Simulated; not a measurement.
# Diffusion barrier of K in Si, part 2 of 3

Aim: the barrier when interstitial K hops to an equivalent place in Si, in a supercell of 32 host sites with charge +1. The ends are relaxed and joined by a climbing-image nudged elastic band.

DFT PBEsol, scalar-relativistic, plane waves, PAW. Earlier steps stand in the parts before.

## (5) Second relaxation, mesh chosen anew

File input.yaml:

```yaml
crystal:
  lattice:
    - [0.0, 2.7169171022, 2.7169171022]
    - [2.7169171022, 0.0, 2.7169171022]
    - [2.7169171022, 2.7169171022, 0.0]
  atoms:
    - { symbol: Si, position: [0.75, 0.75, 0.75] }
    - { symbol: Si, position: [0.5, 0.5, 0.5] }
basis:
  ecutwfc: 420
kpoints:
  mp_grid: { grid: [12, 12, 12] }
hamiltonian:
  xc: pbesol
scf:
  occupations: { method: gaussian, width: 0.02 }
output:
  forces: true
  stress: true
  eigenvalues: true
  write_density: true
  write_potential: true
  elf: true
  volumetric_format: npy
relax:
  adjacent_minimum: "off"
  f_tol: 0.005
  max_steps: 80
  cell: { stress_tol: 0.05 }
```

Started as:

```bash
dft run input.yaml --threads 8 --pin off --max-ram 20480MiB --backend cpu --events-out ev --progress --plain --runs-dir out
```

What it wrote, cut to the lines that bear on the results:

```text
Warning: RAYON_NUM_THREADS=8 ignored (pool sized by the plan → 8); use --threads N
[...]
Pseudopotentials: kind: paw
Pseudopotential: Si, paw, valence charge 4, recommended cutoff 420 eV (normal), Si.paw
Functional definition: PBEsol
[...]
Crystal: 2 atoms, lattice volume = 40.111 Å³
Basis set: ecut = 420 eV, 749 PW (Γ), exchange–correlation on 54×54×54 points (8 copies of the dense FFT grid, shifted against one another)
[...]
--- Relaxed structure (1 steps of the walk, 1 accepted, 1 SCFs on fresh bases) ---
  F+E_penalty+E_count = -1242.98496677 eV   max|allowed force component| = 1.388e-17 eV/Å   (the final SCF, on the basis selected at the relaxed cell)
  cell:  # Å, volume = 40.1106 Å³
    - [0.0, 2.7169171022, 2.7169171022]
    - [2.7169171022, 0.0, 2.7169171022]
    - [2.7169171022, 2.7169171022, 0.0]
  atoms:
    - { symbol: Si, position: [0.75, 0.75, 0.75] }
    - { symbol: Si, position: [0.5, 0.5, 0.5] }
```

Run time: 0.43 s. Hardware: 8 threads of AMD EPYC 9R45 (Zen 5), shared host; peak memory 0.41 GiB.

The steps of the relaxation:

```csv
step,energy from step 1 (eV/cell),largest force component (eV/Å),pressure (GPa),volume (Å³)
1,0.0000,0.0000,-0.01,40.11
2,0.0000,0.0000,-0.01,40.11
```

Step 1 is the start. Step 2 repeats the geometry before it on a plane-wave basis chosen anew for that cell, so its energy need not be comparable with the rows above.

Lengths and angles in the start's conventional setting:

|  | before | after | change |
| --- | --- | --- | --- |
| a (Å) | 5.434 | 5.434 | 0.0 % |
| b (Å) | 5.434 | 5.434 | 0.0 % |
| c (Å) | 5.434 | 5.434 | 0.0 % |
| volume (Å³/atom) | 20.06 | 20.06 | 0.0 % |
| shortest distance (Å) | 2.353 | 2.353 | 0.0 % |
| space group (0.01 Å) | Fd-3m | Fd-3m | same |

The run keeps the 48 symmetry operations of the start, so it could not have lowered the symmetry.

Axes a, b and c in the maps are those of this run's conventional cell (a, b, c = 5.434, 5.434, 5.434 Å).

Density in a lattice plane of the grid's cell (edges 5.43 and 5.43 Å, at 0.000 of the third edge), which holds Si.

Values in e/Å³, 12 rows by 12 columns:
```
0.03 0.04 0.08 0.17 0.34 0.36 0.24 0.36 0.34 0.17 0.08 0.04
0.07 0.08 0.11 0.17 0.26 0.34 0.35 0.34 0.26 0.17 0.11 0.08
0.17 0.17 0.17 0.17 0.17 0.17 0.17 0.17 0.17 0.17 0.17 0.17
0.35 0.34 0.26 0.17 0.11 0.08 0.07 0.08 0.11 0.17 0.26 0.34
0.24 0.36 0.34 0.17 0.08 0.04 0.03 0.04 0.08 0.17 0.34 0.36
0.04 0.24 0.35 0.17 0.07 0.03 0.02 0.03 0.07 0.17 0.35 0.24
0.24 0.36 0.34 0.17 0.08 0.04 0.03 0.04 0.08 0.17 0.34 0.36
0.35 0.34 0.26 0.17 0.11 0.08 0.07 0.08 0.11 0.17 0.26 0.34
0.17 0.17 0.17 0.17 0.17 0.17 0.17 0.17 0.17 0.17 0.17 0.17
0.07 0.08 0.11 0.17 0.26 0.34 0.35 0.34 0.26 0.17 0.11 0.08
0.03 0.04 0.08 0.17 0.34 0.36 0.24 0.36 0.34 0.17 0.08 0.04
0.02 0.03 0.07 0.17 0.35 0.24 0.04 0.24 0.35 0.17 0.07 0.03
```
Columns run along the first of these edges and rows up along the second, over one cell in 12 and 12 even steps from the bottom left corner. Atoms in the plane (fractional): Si at (0.00, 0.50), Si at (0.50, 0.00).

ELF in the same plane.

Values, 12 rows by 12 columns:
```
0.03 0.06 0.19 0.53 0.74 0.55 0.30 0.55 0.74 0.53 0.19 0.06
0.15 0.19 0.30 0.53 0.75 0.74 0.64 0.74 0.75 0.53 0.30 0.19
0.48 0.53 0.53 0.48 0.53 0.53 0.48 0.53 0.53 0.48 0.53 0.53
0.64 0.74 0.75 0.53 0.30 0.19 0.15 0.19 0.30 0.53 0.75 0.74
0.30 0.55 0.74 0.53 0.19 0.06 0.03 0.06 0.19 0.53 0.74 0.55
0.54 0.30 0.64 0.48 0.15 0.03 0.02 0.03 0.15 0.48 0.64 0.30
0.30 0.55 0.74 0.53 0.19 0.06 0.03 0.06 0.19 0.53 0.74 0.55
0.64 0.74 0.75 0.53 0.30 0.19 0.15 0.19 0.30 0.53 0.75 0.74
0.48 0.53 0.53 0.48 0.53 0.53 0.48 0.53 0.53 0.48 0.53 0.53
0.15 0.19 0.30 0.53 0.75 0.74 0.64 0.74 0.75 0.53 0.30 0.19
0.03 0.06 0.19 0.53 0.74 0.55 0.30 0.55 0.74 0.53 0.19 0.06
0.02 0.03 0.15 0.48 0.64 0.30 0.54 0.30 0.64 0.48 0.15 0.03
```
Columns run along the first of these edges and rows up along the second, over one cell in 12 and 12 even steps from the bottom left corner. Atoms in the plane (fractional): Si at (0.00, 0.50), Si at (0.50, 0.00).

Both are smooth fields of the valence electrons: close to the nuclei they are not physical.

The highest ELF values outside the cores: 0.95 on the Si–Si line, 1.0 Å from Si.

## (6) Relaxing the first end

The supercell's rows are 1 1 -3; -3 1 1; 1 1 1 in vectors of the relaxed cell. Atom 33 is the K that will move.

File input.yaml:

```yaml
crystal:
  lattice:
    - [-5.4338342044, -5.4338342044, 5.4338342044]
    - [5.4338342044, -5.4338342044, -5.4338342044]
    - [5.4338342044, 5.4338342044, 5.4338342044]
  atoms:
    - { symbol: Si, position: [0.25, 0.75, 0.75] }
    - { symbol: Si, position: [0.0, 0.75, 0.0] }
    - { symbol: Si, position: [0.5, 0.5, 0.75] }
    - { symbol: Si, position: [0.25, 0.5, 0.0] }
    - { symbol: Si, position: [0.0, 0.5, 0.25] }
    - { symbol: Si, position: [0.75, 0.75, 0.25] }
    - { symbol: Si, position: [0.5, 0.75, 0.5] }
    - { symbol: Si, position: [0.0, 0.0, 0.75] }
    - { symbol: Si, position: [0.75, 0.25, 0.75] }
    - { symbol: Si, position: [0.5, 0.25, 0.0] }
    - { symbol: Si, position: [0.25, 0.25, 0.25] }
    - { symbol: Si, position: [0.0, 0.25, 0.5] }
    - { symbol: Si, position: [0.75, 0.5, 0.5] }
    - { symbol: Si, position: [0.75, 0.0, 0.0] }
    - { symbol: Si, position: [0.5, 0.0, 0.25] }
    - { symbol: Si, position: [0.25, 0.0, 0.5] }
    - { symbol: Si, position: [0.25, 0.75, 0.5] }
    - { symbol: Si, position: [0.0, 0.75, 0.75] }
    - { symbol: Si, position: [0.5, 0.5, 0.5] }
    - { symbol: Si, position: [0.25, 0.5, 0.75] }
    - { symbol: Si, position: [0.0, 0.5, 0.0] }
    - { symbol: Si, position: [0.75, 0.75, 0.0] }
    - { symbol: Si, position: [0.5, 0.75, 0.25] }
    - { symbol: Si, position: [0.0, 0.0, 0.5] }
    - { symbol: Si, position: [0.75, 0.25, 0.5] }
    - { symbol: Si, position: [0.5, 0.25, 0.75] }
    - { symbol: Si, position: [0.25, 0.25, 0.0] }
    - { symbol: Si, position: [0.0, 0.25, 0.25] }
    - { symbol: Si, position: [0.75, 0.5, 0.25] }
    - { symbol: Si, position: [0.75, 0.0, 0.75] }
    - { symbol: Si, position: [0.5, 0.0, 0.0] }
    - { symbol: Si, position: [0.25, 0.0, 0.25] }
    - { symbol: K, position: [0.0036714962, 0.0158743384, 0.0126860394] }
total_charge: 1
basis:
  ecutwfc: 420
  xc_grid: 2
kpoints:
  mp_grid: { grid: [2, 2, 2], shift: [0.5, 0.5, 0.5] }
hamiltonian:
  xc: pbesol
scf:
  occupations: { method: gaussian, width: 0.02 }
output:
  forces: true
  stress: false
  eigenvalues: true
  write_density: true
  write_potential: true
  elf: true
  volumetric_format: npy
relax:
  adjacent_minimum: "off"
  f_tol: 0.02
  max_steps: 60
```

Started as:

```bash
dft run input.yaml --threads 8 --pin off --max-ram 20480MiB --backend cpu --events-out ev --progress --plain --runs-dir out
```

What it wrote, cut to the lines that bear on the results:

```text
Warning: RAYON_NUM_THREADS=8 ignored (pool sized by the plan → 8); use --threads N
[...]
Pseudopotentials: kind: paw
Pseudopotential: Si, paw, valence charge 4, recommended cutoff 420 eV (normal), Si.paw
Pseudopotential: K, paw, valence charge 9, recommended cutoff 420 eV (normal), K.paw
Functional definition: PBEsol
[...]
Crystal: 33 atoms, lattice volume = 641.770 Å³
[...]
Fermi energy:    6.382283 eV
[...]
--- Forces (eV/Å), atoms counted from 1 ---
  atom   1  Si    -0.00001401    -0.00014569    -0.00004536
  atom   2  Si     0.00060851    -0.00019507     0.00020633
  atom   3  Si     0.00066897    -0.00019709     0.00029424
  atom   4  Si     0.00011932     0.00078943    -0.00014810
  atom   5  Si     0.00006091     0.00017793     0.00007812
  atom   6  Si     0.00022640    -0.00094182    -0.00007178
  atom   7  Si     0.00046221    -0.00028486     0.00023597
  atom   8  Si     0.00070392     0.00037448     0.00075796
[...]
```

## (7) The output, continued: K interstitial, charge +1, atoms relaxed

Output, continued:

```text
  atom  17  Si    -0.00029172     0.00016129     0.00047984
  atom  18  Si    -0.00291283     0.00014221    -0.00017244
  atom  19  Si     0.00028786    -0.00043694     0.00085967
  atom  20  Si    -0.00058085    -0.00042991    -0.00051283
  atom  21  Si    -0.00100944     0.00023406     0.00036223
  atom  22  Si     0.00032401     0.00224943     0.00058942
  atom  23  Si     0.00057602    -0.00013386     0.00003420
  atom  24  Si    -0.00100994     0.00011924     0.00027377
  atom  25  Si    -0.00068990    -0.00026161    -0.00055790
  atom  26  Si     0.00059854     0.00026690    -0.00010655
  atom  27  Si     0.00148083    -0.00172929    -0.00088168
  atom  28  Si     0.00217330    -0.00103016    -0.00012095
  atom  29  Si    -0.00041455     0.00061482    -0.00011223
  atom  30  Si     0.00088429    -0.00116428    -0.00246988
  atom  31  Si    -0.00017266     0.00037011     0.00011597
  atom  32  Si     0.00091231     0.00031384     0.00145846
  atom  33  K     -0.00062017     0.00029414    -0.00071688
  max |Σ_I F_I| component: 7.13e-5 eV/Å
--- Band table (eV) ---
  k-point 0: bands = ["-23.3318", "-7.6450", "-7.6448", "-7.6446", "-4.6293", "-4.6293", "-4.6292", "-4.4168", "-2.8314", "-2.8312", "-2.8311", "-2.7634", "-2.7633", "-2.7531", "-2.7530", "-2.7530", "-2.4592", "-2.2230", "-2.2230", "-2.2228", "0.0740", "0.0740", "0.0741", "0.1051", "0.1052", "0.1052", "0.1842", "0.1842", "0.2718", "0.3517", "0.3518", "0.3519", "2.4584", "2.6099", "2.6100", "2.6100", "2.8740", "2.8741", "2.8741", "2.9558", "2.9558", "2.9559", "2.9604", "2.9604", "3.1388", "3.1388", "3.1388", "3.3860", "4.2065", "4.2065", "4.2446", "4.2447", "4.2447", "4.3157", "4.4236", "4.4237", "4.4238", "4.5920", "4.5920", "4.5920", "5.6578", "5.6579", "5.7798", "5.7799", "5.7799", "5.7935", "5.7935", "5.7936", "7.7042", "7.7043", "7.7044", "7.7569", "7.7569", "7.9677", "7.9678", "7.9678", "8.0337", "8.0340", "8.0341", "8.1698", "8.4488", "8.4489", "8.4489", "9.1129", "9.8161", "9.8161", "9.9751", "9.9752", "9.9753", "9.9833", "9.9833", "9.9834", "10.5289", "10.5289", "10.5289", "10.8698", "10.8698", "10.9256", "10.9256", "10.9256", "11.0031"]
[... 3 lines left out ...]
--- Relaxed structure (5 steps of the walk, 5 accepted, 0 SCFs on fresh bases) ---
  F+E_penalty+E_count = -21406.80800465 eV   max|allowed force component| = 2.911e-3 eV/Å
  atoms:
    - { symbol: Si, position: [0.24919968584261715, 0.7466481172709275, 0.7465560692232551] }
    - { symbol: Si, position: [0.00010648919684985714, 0.7273207472101556, 0.0003762645988050206] }
    - { symbol: Si, position: [0.49717350008433536, 0.4975379790942813, 0.7512729592076479] }
    - { symbol: Si, position: [0.2539381750053188, 0.503391393061703, 0.0003850779163126622] }
    - { symbol: Si, position: [0.0001139235376151626, 0.5034033023440393, 0.2542130855423014] }
    - { symbol: Si, position: [0.7462789654468829, 0.7466423320945905, 0.24946831430306482] }
    - { symbol: Si, position: [0.4971620338752857, 0.7513767536275096, 0.4974352312799411] }
    - { symbol: Si, position: [0.00010601781737473726, 0.00047344256094788983, 0.7272142140394042] }
    - { symbol: Si, position: [0.7462747961407802, 0.2495537954719696, 0.7465459590465158] }
    - { symbol: Si, position: [0.5030671661022732, 0.2543301324137396, 0.0003883322368250508] }
    - { symbol: Si, position: [0.27329976894521646, 0.27366941322200594, 0.27357174036107385] }
    - { symbol: Si, position: [0.00011451290604883035, 0.2543260069580337, 0.5033251214386049] }
    - { symbol: Si, position: [0.7510183401644337, 0.4975654671207651, 0.497473591155006] }
    - { symbol: Si, position: [0.7269241904756674, 0.00047644106073058134, 0.000378476074307188] }
    - { symbol: Si, position: [0.5030569337781662, 0.00047939034572896944, 0.25421491030718124] }
    - { symbol: Si, position: [0.25393527472201183, 0.0004774796445932705, 0.5033030780361875] }
    - { symbol: Si, position: [0.2500990594731853, 0.7504828399844838, 0.5003841859534321] }
    - { symbol: Si, position: [0.00011315296610989937, 0.7419526276354241, 0.7418550584056018] }
    - { symbol: Si, position: [0.5167749198302016, 0.5171595725159168, 0.5170509969439321] }
    - { symbol: Si, position: [0.2501172880653361, 0.5004870430850783, 0.7504028259215416] }
    - { symbol: Si, position: [0.00010274981944527473, 0.48382238609908074, 0.0003797731888728062] }
    - { symbol: Si, position: [0.7415537530855261, 0.741930444128101, 0.0003635231411092776] }
    - { symbol: Si, position: [0.5001093388577155, 0.7504657431845968, 0.2503670767324386] }
    - { symbol: Si, position: [0.00010315303210009508, 0.0004900094203176553, 0.48371988497633567] }
    - { symbol: Si, position: [0.7501138333581334, 0.2504894389163729, 0.5003986971926607] }
    - { symbol: Si, position: [0.5001136804138473, 0.2504690721283301, 0.7503687648933616] }
    - { symbol: Si, position: [0.2586761643407674, 0.2590108069637614, 0.0003805102591253499] }
    - { symbol: Si, position: [0.0001017453357054711, 0.2590178683352416, 0.2589345647428953] }
    - { symbol: Si, position: [0.7501315421224435, 0.5004973096453295, 0.25040502470325804] }
    - { symbol: Si, position: [0.7415514307355088, 0.00044656210178601436, 0.7418301082203063] }
    - { symbol: Si, position: [0.4834376903718237, 0.0004900020969660357, 0.00038089938268109913] }
    - { symbol: Si, position: [0.25867536842913236, 0.0004788874107281141, 0.25892666653092533] }
    - { symbol: K, position: [0.00012685192214185266, 0.0005115312467641136, 0.00041505344508959373] }
```

It took 11 s on 8 threads of AMD EPYC 9R45 (Zen 5), shared host; peak memory 1.6 GiB.

Relaxation path:

| step | energy from step 1 (eV/cell) | largest force component (eV/Å) |
| --- | --- | --- |
| 1 | 0.0000 | 2.5557 |
| 2 | -1.6412 | 0.9230 |
| 3 | -1.8790 | 0.1252 |
| 4 | -1.8825 | 0.0029 |
| 5 | -1.8825 | 0.0029 |

Step 1 is the start. Step 5 solves the same geometry again.

The largest move, 0.22 Å, is shared by several atoms, Si11 among them.

For the maps the cell is shifted so that the defect's site lies at its middle.

Density in a lattice plane of the grid's cell (edges 9.41 and 9.41 Å, at 0.500 of the third edge), which holds Si and K.

Ten even steps from '0' (0.02 e/Å³) to '9' (4.18 e/Å³):
```
000000000000001110000000
000000000000000001110000
000000000000000001110000
000000000000000000000110
000000000000000000001110
000000000000000000000000
110000000000000000000001
100000000000111000000001
001110000004873000000000
001100000039992000000000
001100000037740000000000
000001100011100000000000
000000100000000000000000
000000000000000000000000
000000001110000000000000
000000000000000000000000
000000000001110000000000
000000000001110000000000
000000000001100000000000
000000000000001110000000
```
Columns run along the first of these edges and rows up along the second, over one cell in 24 and 20 even steps from the bottom left corner. Atoms in the plane (fractional): Si at (0.50, 0.23), Si at (0.23, 0.50), Si at (0.00, 0.75), Si at (0.75, 0.00), Si at (0.50, 0.98), Si at (0.24, 0.24), Si at (0.98, 0.50), Si at (0.76, 0.76), K at (0.50, 0.50).

ELF in the same plane.

Values, 12 rows by 12 columns:
```
0.16 0.29 0.15 0.03 0.28 0.62 0.33 0.83 0.65 0.91 0.81 0.20
0.39 0.64 0.32 0.03 0.17 0.41 0.26 0.15 0.71 0.88 0.62 0.81
0.53 0.41 0.16 0.01 0.03 0.03 0.02 0.15 0.52 0.52 0.89 0.91
0.92 0.71 0.13 0.19 0.30 0.10 0.02 0.09 0.66 0.52 0.71 0.65
0.88 0.66 0.77 0.44 0.66 0.09 0.85 0.68 0.09 0.15 0.15 0.83
0.37 0.94 0.74 0.35 0.38 0.81 0.52 0.85 0.02 0.02 0.27 0.32
0.45 0.78 0.62 0.91 0.32 0.68 0.80 0.09 0.10 0.03 0.41 0.62
0.12 0.18 0.79 0.91 0.66 0.33 0.38 0.67 0.29 0.03 0.17 0.27
0.01 0.17 0.37 0.52 0.91 0.91 0.36 0.44 0.18 0.01 0.03 0.03
0.03 0.35 0.62 0.37 0.79 0.62 0.74 0.77 0.13 0.16 0.32 0.15
0.03 0.20 0.35 0.17 0.18 0.78 0.94 0.66 0.71 0.41 0.64 0.29
0.01 0.03 0.03 0.01 0.13 0.45 0.38 0.88 0.92 0.53 0.39 0.16
```
Columns run along the first of these edges and rows up along the second, over one cell in 12 and 12 even steps from the bottom left corner. Atoms in the plane (fractional): Si at (0.50, 0.23), Si at (0.23, 0.50), Si at (0.00, 0.75), Si at (0.75, 0.00), Si at (0.50, 0.98), Si at (0.24, 0.24), Si at (0.98, 0.50), Si at (0.76, 0.76), K at (0.50, 0.50).

Both are smooth fields of the valence electrons: close to the nuclei they are not physical.

Outside the cores ELF peaks at 0.96 on the Si–Si line, 1.1 Å from Si.

[end of part 2 of 3]
